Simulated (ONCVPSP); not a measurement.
# Cu: generating and testing an ONCV potential

Task: generate the file, and judge it by its errors in other configurations, its logarithmic derivatives, its ghosts and its cutoff.

Program: ONCVPSP 4.0.1.1 (patched build). Reference atom: LDA (Perdew-Wang 92), scalar-relativistic, spherical and spin-unpolarised. All values are calculated.

## Step 1: The atom and the settings

Typed settings, in words:

- element: copper (Cu, Z = 29)
- type: optimised norm-conserving Vanderbilt (ONCV)
- frozen core: [Ne] 3s2
- valence charge: 17
- reference configuration: 3p6 3d10 4s1
- partial waves: 4s: rc 1.85 bohr, ncon 3, nbas 6, qcut 4.1 1/bohr, 2 projectors, debl 3.5 Ha; 3p: rc 0.80 bohr, ncon 3, nbas 8, qcut 11.5 1/bohr, 2 projectors, debl 3 Ha; 3d: rc 1.10 bohr, ncon 4, nbas 8, qcut 16.3 1/bohr, 2 projectors, debl 2.6 Ha
- local potential: polynomial inside 0.50 bohr (lpopt 5, dvloc0 4 Ha)
- core correction: Teter function, fcfact 4.25, rcfact 1.75

An earlier all-electron run gives the scale for the radii.

All-electron outer shells of the reference configuration (LDA (PZ), scalar-relativistic, ld1.x):

| shell | level (eV) | outermost node (bohr) | outermost maximum (bohr) |
| --- | --- | --- | --- |
| 3s | -114.15 | 0.29 | 0.61 |
| 3p | -72.03 | 0.26 | 0.62 |
| 3d | -5.32 | – | 0.60 |
| 4s | -4.87 | 0.89 | 2.24 |
| 4p | -0.79 | 0.98 | 3.52 |

## Step 2: Generation

Cu.dat

```
# ATOM AND REFERENCE CONFIGURATION
# atsym  z   nc   nv     iexc    psfile
  Cu 29.00    4    3  -001012      upf
#
#   n    l    f
    1    0    2.00
    2    0    2.00
    2    1    6.00
    3    0    2.00
    3    1    6.00
    3    2   10.00
    4    0    1.00
#
# PSEUDOPOTENTIAL AND OPTIMIZATION
# lmax
    2
#
#   l,   rc,      ep,       ncon, nbas, qcut
    0    1.85    0.00    3    6    4.10
    1    0.80    0.00    3    8   11.50
    2    1.10    0.00    4    8   16.30
#
# LOCAL POTENTIAL
# lloc, lpopt,  rc(5),   dvloc0
    4    5    0.50    4.00
#
# VANDERBILT-KLEINMAN-BYLANDER PROJECTORs
# l, nproj, debl
    0    2    3.50
    1    2    3.00
    2    2    2.60
#
# MODEL CORE CHARGE
# icmod, fcfact, rcfact
    3    4.25    1.75
#
# LOG DERIVATIVE ANALYSIS
# epsh1, epsh2, depsh
   -4.00    5.00    0.02
#
# OUTPUT GRID
# rlmax, drl
    6.00    0.01
#
# TEST CONFIGURATIONS
# ncnf
    4
# nvcnf
#   n    l    f
    3
    3    1    6.00
    3    2   10.00
    4    0    0.00
#
    3
    3    1    6.00
    3    2    9.00
    4    0    0.00
#
    3
    3    1    6.00
    3    2    8.00
    4    0    0.00
#
    3
    3    1    6.00
    3    2    9.00
    4    0    1.00
#
```

Run with:

```sh
$ oncvpsp.x < Cu.dat > Cu.out
```

What the program wrote to Cu.out (without the consistency checks and plot data):

```text
ONCVPSP  (Optimized Norm-Conservinng Vanderbilt PSeudopotential)
scalar-relativistic version 4.0.1.1, modified

#   n    l    f        energy (Ha)
    1    0    2.00    -3.2461996E+02
    2    0    2.00    -3.8968717E+01
    2    1    6.00    -3.3678021E+01
    3    0    2.00    -4.1949477E+00
    3    1    6.00    -2.6471307E+00
    3    2   10.00    -1.9566612E-01
    4    0    1.00    -1.7853985E-01

Reference configufation results
  iterations    39
  all-electron total energy (Ha)   -1.65226354D+03

Begin loop to  construct optimized pseudo wave functions
and semi-local pseudopoentials for all angular momenta

   Wellstate for l =  0  n =  6
     eigenvalue =   3.3215
     asymptotic potential =   3.8215
     half-point radius =  3.2953

Calculating optimized projector #   1

 for l=   0

    Fraction of norm inside rc  0.183762
    Optimizing pswf for qcut=   4.10 a_B^-1,  ecut=   8.42 Ha
    Residual kinetic energy error=  2.29D-05 Ha

    Energy error per electron        Cutoff
         Ha          eV             Ha
         0.01000     0.27211        3.49
         0.00100     0.02721        5.70
         0.00010     0.00272        7.36
         0.00001     0.00027       10.77

Calculating optimized projector #   2

 for l=   0

    Fraction of norm inside rc  0.120865
    Optimizing pswf for qcut=   4.10 a_B^-1,  ecut=   8.42 Ha
    Residual kinetic energy error=  3.25D-03 Ha

    Energy error per electron        Cutoff
         Ha          eV             Ha
         0.01000     0.27211        7.70
         0.00100     0.02721       10.74
         0.00010     0.00272       35.40
         0.00001     0.00027       69.92

   Wellstate for l =  1  n =  4
     eigenvalue =   0.3529
     asymptotic potential =   0.8529
     half-point radius =  3.0196

Calculating optimized projector #   1

 for l=   1

    Fraction of norm inside rc  0.626066
    Optimizing pswf for qcut=  11.52 a_B^-1,  ecut=  66.32 Ha
    Residual kinetic energy error=  7.13D-05 Ha

    Energy error per electron        Cutoff
         Ha          eV             Ha
         0.01000     0.27211       34.63
         0.00100     0.02721       42.94
         0.00010     0.00272       52.75
         0.00001     0.00027      349.30

Calculating optimized projector #   2

 for l=   1

    Fraction of norm inside rc  0.039202
    Optimizing pswf for qcut=  11.52 a_B^-1,  ecut=  66.32 Ha
    Residual kinetic energy error=  9.99D-06 Ha

    Energy error per electron        Cutoff
         Ha          eV             Ha
         0.01000     0.27211       26.29
         0.00100     0.02721       36.44
         0.00010     0.00272       44.34
         0.00001     0.00027       66.29

   Wellstate for l =  2  n =  5
     eigenvalue =   2.4043
     asymptotic potential =   2.9043
     half-point radius =  3.2241

Calculating optimized projector #   1

 for l=   2

    Fraction of norm inside rc  0.655505
    Optimizing pswf for qcut=  16.28 a_B^-1,  ecut= 132.55 Ha
    Residual kinetic energy error=  9.99D-06 Ha

    Energy error per electron        Cutoff
         Ha          eV             Ha
         0.01000     0.27211       75.49
         0.00100     0.02721       90.76
         0.00010     0.00272      103.70
         0.00001     0.00027      132.22

Calculating optimized projector #   2

 for l=   2

    Fraction of norm inside rc  0.059632
    Optimizing pswf for qcut=  16.28 a_B^-1,  ecut= 132.55 Ha
    Residual kinetic energy error=  7.21D-08 Ha

    Energy error per electron        Cutoff
         Ha          eV             Ha
         0.01000     0.27211       68.91
         0.00100     0.02721       87.43
         0.00010     0.00272      102.34
         0.00001     0.00027      114.11

Construct Vanderbilt / Kleinmman-Bylander projectors

B matrix Hermiticity error, ll=   0
   1   2   -1.5557E-04

  Orthonormal projector coefficients  1.0613E+01  7.1042E-01

B matrix Hermiticity error, ll=   1
   1   2    4.1059E-04

  Orthonormal projector coefficients  1.9386E+01  2.5549E+00

B matrix Hermiticity error, ll=   2
   1   2   -2.8538E-04

  Orthonormal projector coefficients -6.7329E+00 -5.1778E+00

Model core correction analysis
  based on d2Exc/dn_idn_j

d2excae - all-electron derivatives

   -3.698857D-02   -2.694409D-02   -2.188155D-03
   -2.694427D-02   -2.406293D-02   -7.434485D-03
   -2.188100D-03   -7.431552D-03   -3.348891D-02

d2excps - pseudofunction derivatives with no core correction

   -4.358303D-02   -3.345479D-02   -1.834415D-03
   -3.345509D-02   -2.847583D-02   -7.403953D-03
   -1.834354D-03   -7.401018D-03   -3.366001D-02

rms 2nd derivative error    4.055477E-03

rmatch, rhocmatch    0.3649   66.5334

Teter function model core charge with specified parameters

d2excps - pseudofunction derivatives with core correction

   -3.641854D-02   -2.857800D-02   -1.822551D-03
   -2.857815D-02   -2.503908D-02   -7.395223D-03
   -1.822489D-03   -7.392288D-03   -3.365987D-02

rms 2nd derivative error    8.766533E-04

Pseudoatom total energy -149.622614

Diagnostic tests using Vanderbilt-Kleinman-Bylander pseudopotentials
  1 or more projectors used as specified by nproj input data

   l    rcore       rmatch      e in        delta e   norm test  slope test

   0   1.8572085   1.9135974  -0.1785398  -0.0000023   1.0000046   1.0000346
   0   1.8572085   1.9135974   3.3214602  -0.0000777   1.0003914   1.0003914

   1   0.8037914   0.8281963  -2.6471307   0.0000288   1.0002243   1.0003459
   1   0.8037914   0.8281963   0.3528693   0.0001122   1.0005213   1.0005213

   2   1.1036626   1.1371722  -0.1956661  -0.0000050   1.0001286   1.0001313
   2   1.1036626   1.1371722   2.4043339   0.0000155   1.0003781   1.0003781

 Testing for bound ghosts
   n   l    E NL Schr. Eq   E Basis Diag.   E Cutoff

       0                      -20.248868     35.99  WARNING - GHOST(-)
   1   0       -0.178542       -0.157255     35.99

   2   1       -2.647102       -2.642451    467.64

   3   2       -0.195671       -0.180250    282.66

 Testing for highly-localized positive-energy ghosts
       l    <radius>/rc     E Basis Diag.   E Cutoff

       0        0.631985        5.665269     35.99  WARNING - GHOST(+)

Test configuration 0

   n   l     f        eae           eps        diff
   1   0  2.0000 -324.61996195
   2   0  2.0000  -38.96871653
   2   1  6.0000  -33.67802090
   3   0  2.0000   -4.19494765
   3   1  6.0000   -2.64713068   -2.64710190    2.88D-05
   3   2 10.0000   -0.19566612   -0.19567111   -4.99D-06
   4   0  1.0000   -0.17853985   -0.17854218   -2.33D-06

    Total energies and differences
      AE_ref= -1.65226354D+03  AE_tst= -1.65226354D+03  dif=  0.00D+00
      PS_ref= -1.49622614D+02  PS_tst= -1.49622614D+02  dif= -2.84D-13
      PSP excitation error=  2.84D-13

Test configuration 1

   n   l     f        eae           eps        diff
   1   0  2.0000 -324.93950587
   2   0  2.0000  -39.27851046
   2   1  6.0000  -33.98869132
   3   0  2.0000   -4.51415194
   3   1  6.0000   -2.96742625   -2.96532183    2.10D-03
   3   2 10.0000   -0.51474213   -0.51400933    7.33D-04

    Total energies and differences
      AE_ref= -1.65226354D+03  AE_tst= -1.65195377D+03  dif=  3.10D-01
      PS_ref= -1.49622614D+02  PS_tst= -1.49312405D+02  dif=  3.10D-01
      PSP excitation error= -4.45D-04

Test configuration 2

   n   l     f        eae           eps        diff
   1   0  2.0000 -325.56606652
   2   0  2.0000  -39.91728589
   2   1  6.0000  -34.62600406
   3   0  2.0000   -5.13741963
   3   1  6.0000   -3.58579148   -3.58376576    2.03D-03
   3   2  9.0000   -1.10195248   -1.10040781    1.54D-03

    Total energies and differences
      AE_ref= -1.65226354D+03  AE_tst= -1.65115671D+03  dif=  1.11D+00
      PS_ref= -1.49622614D+02  PS_tst= -1.48516449D+02  dif=  1.11D+00
      PSP excitation error=  6.65D-04

Test configuration 3

psatom: WARNING lschvkbb convergence error n,l,iter=   3   2   3
ea(ii),et,emin,emax -1.956711E-01 -2.152382E-01 -2.152382E-01 -2.152382E-01
run_config: WARNING for fully non-local PS atom, stg. 1
 WARNING no output for configuration 4

Test configuration 4

   n   l     f        eae           eps        diff
   1   0  2.0000 -325.16106617
   2   0  2.0000  -39.52375954
   2   1  6.0000  -34.23148671
   3   0  2.0000   -4.73655869
   3   1  6.0000   -3.18461242   -3.18694570   -2.33D-03
   3   2  9.0000   -0.70584087   -0.70701179   -1.17D-03
   4   0  1.0000   -0.51184258   -0.51043330    1.41D-03

    Total energies and differences
      AE_ref= -1.65226354D+03  AE_tst= -1.65182606D+03  dif=  4.37D-01
      PS_ref= -1.49622614D+02  PS_tst= -1.49184688D+02  dif=  4.38D-01
      PSP excitation error= -4.46D-04
```

Run time: 3.5 s. Hardware: 1 thread of Neoverse-V2, shared host.

All-electron and pseudo partial waves u(r) = r·R(r), from the program's wave files:

```tsv
r (bohr)	3d AE	3d PS	3p AE	3p PS
0.093	0.0882	0.0219	-0.6014	0.0761
0.185	0.3405	0.1498	-0.4777	0.2804
0.278	0.6082	0.4050	0.1231	0.5606
0.370	0.8041	0.7022	0.6849	0.8412
0.463	0.9191	0.9372	1.0501	1.0669
0.555	0.9656	1.0448	1.2145	1.1953
0.648	0.9656	1.0414	1.2376	1.2247
0.740	0.9372	0.9807	1.1743	1.1724
0.833	0.8925	0.9080	1.0654	1.0651
0.925	0.8408	0.8437	0.9403	0.9401
1.018	0.7860	0.7861	0.8125	0.8123
1.110	0.7323	0.7322	0.6935	0.6933
1.203	0.6801	0.6800	0.5849	0.5847
1.295	0.6313	0.6312	0.4904	0.4903
1.388	0.5852	0.5851	0.4080	0.4080
1.480	0.5429	0.5428	0.3386	0.3385
1.573	0.5034	0.5034	0.2795	0.2794
1.665	0.4674	0.4673	0.2305	0.2304
1.758	0.4339	0.4338	0.1892	0.1891
1.850	0.4034	0.4033	0.1554	0.1553
1.943	0.3750	0.3749	0.1271	0.1271
2.035	0.3491	0.3491	0.1041	0.1041
2.128	0.3250	0.3250	0.0849	0.0849
2.220	0.3030	0.3030	0.0694	0.0694
2.313	0.2825	0.2825	0.0565	0.0565
2.405	0.2637	0.2637	0.0461	0.0461
```

Densities times 4π (e/bohr³); a dash where the program caps the true core:

```tsv
r (bohr)	pseudo valence	true core	model core
0.093	4.566	–	264.4
0.278	45.61	267	153.6
0.463	72.83	21.73	48.62
0.648	47.29	8.577	6.954
0.833	21.74	3.388	0.2285
1.018	9.843	1.148	0.004368
1.203	4.694	0.3627	0.0008052
1.388	2.393	0.1113	0.0002664
1.573	1.319	0.03377	4.803e-06
1.758	0.7833	0.01022	2.538e-05
1.943	0.4953	0.003103	0
2.128	0.3286	0.0009449	0
2.313	0.226	0.0002891	0
```

## Step 3: The configuration tests of the same run

1 test gave no usable energy difference (3p6 3d8 4s0).

The tests as a table, with energies relative to 3p6 3d10 4s1.

```tsv
valence configuration	charge	ΔE all-electron (eV)	error AE − PS (meV)
3p6 3d10 4s0	+1	8.429	-12
3p6 3d9 4s0	+2	30.118	+18
3p6 3d9 4s1	+1	11.904	-12
```

## Step 4: Scattering by logarithmic derivatives

Taken from the files of the generation run. The phase is arctan(r·R′/R) of the radial function R, unwrapped, with energies in Ha. A pole is an energy at which the radial function vanishes at the test radius. The pseudo phase is shifted by a multiple of π to meet the all-electron one at the reference energy. Levels narrower than the energy grid can be missing from the poles. The last column is the largest difference on the grid between −0.5 and +0.5 Ha.

```tsv
channel	radius (bohr)	reference (Ha)	poles AE	poles PS	window around the reference with phases within 0.05 rad (Ha)	largest difference near zero (rad)
s	1.88	-0.18	2.49	2.48	-3.9 to 4.7	0.001
p	0.81	-2.65	3.28	3.28	the whole range	0.000
d	1.12	-0.20	1.30	1.30	the whole range	0.000
```

Phases (rad) along the scan:

```tsv
E (Ha)	s AE	s PS	d AE	d PS
-3.98	1.371	1.317	1.088	1.088
-3.50	1.311	1.292	1.031	1.031
-3.02	1.271	1.259	0.952	0.952
-2.54	1.222	1.213	0.835	0.835
-2.06	1.153	1.146	0.648	0.647
-1.58	1.041	1.036	0.324	0.324
-1.10	0.830	0.825	-0.195	-0.195
-0.62	0.355	0.352	-0.747	-0.747
-0.14	-0.475	-0.475	-1.115	-1.115
0.34	-1.030	-1.031	-1.332	-1.332
0.82	-1.277	-1.279	-1.471	-1.471
1.30	-1.406	-1.407	-1.571	-1.571
1.78	-1.487	-1.488	-1.652	-1.652
2.26	-1.546	-1.547	-1.724	-1.724
2.74	-1.596	-1.596	-1.795	-1.795
3.22	-1.643	-1.643	-1.872	-1.872
3.70	-1.694	-1.695	-1.962	-1.962
4.18	-1.759	-1.765	-2.077	-2.077
4.66	-1.856	-1.902	-2.235	-2.235
```

## Step 5: Plane-wave cutoff and ghosts

Read off the output, the cutoffs (Ha) at which the residual kinetic energy of the hardest occupied pseudo-wave falls to 1 and 0.1 mHa per electron: 91 Ha and 104 Ha.

The program's own ghost test: GHOST(-) flagged for s at -551.0 eV; GHOST(+) flagged for s at 154.2 eV.

Cutoff (Ha) at which the first wave of each channel reaches a given error (Ha per electron):

```tsv
error	s	p	d
1.0e-02	3.5	34.6	75.5
3.2e-03	4.7	39.1	83.6
1.0e-03	5.7	42.9	90.8
3.2e-04	6.6	47.1	97.4
1.0e-04	7.4	52.8	103.7
3.2e-05	8.5	179.2	110.4
1.0e-05	10.8	349.3	132.2
```

## Step 6: Outcome

| quantity | value |
| --- | --- |
| cutoffs for 1 and 0.1 mHa per electron, occupied waves | 91 Ha and 104 Ha |
| bound ghosts | s at -551.00 eV |
| GHOST(+) flags | s at 154 eV |
| largest test error (AE − PS) | +18 meV, for 3p6 3d9 4s0 (1 test unsolved) |
| largest phase difference near zero energy, channels read | 0.001 rad |
| rms error of d²Exc/dn², without and with the model core | 4.06 and 0.88 mHa |

**Reading.** A bound ghost (s) makes it unfit for use: electrons can fall into a state that the atom doesn't have. The worst unpolarised test, 3p6 3d9 4s0, is off by 18 meV on 30.1 eV; by total energies transferability rates as good where solved. Atomic tests can pass in spite of a ghost, since they solve only for the levels asked. Of the tests 1 gave no usable energy difference, which is a warning in itself. It counts as very hard, with 91 Ha needed at the looser tolerance. At the looser tolerance the 3d wave is the slowest; 3p needs 43 Ha. Near zero energy the phases of the channels with partial waves agree within 0.001 rad. The program also flags highly localised states, GHOST(+) (s). All of this concerns the isolated atom, not yet a solid.
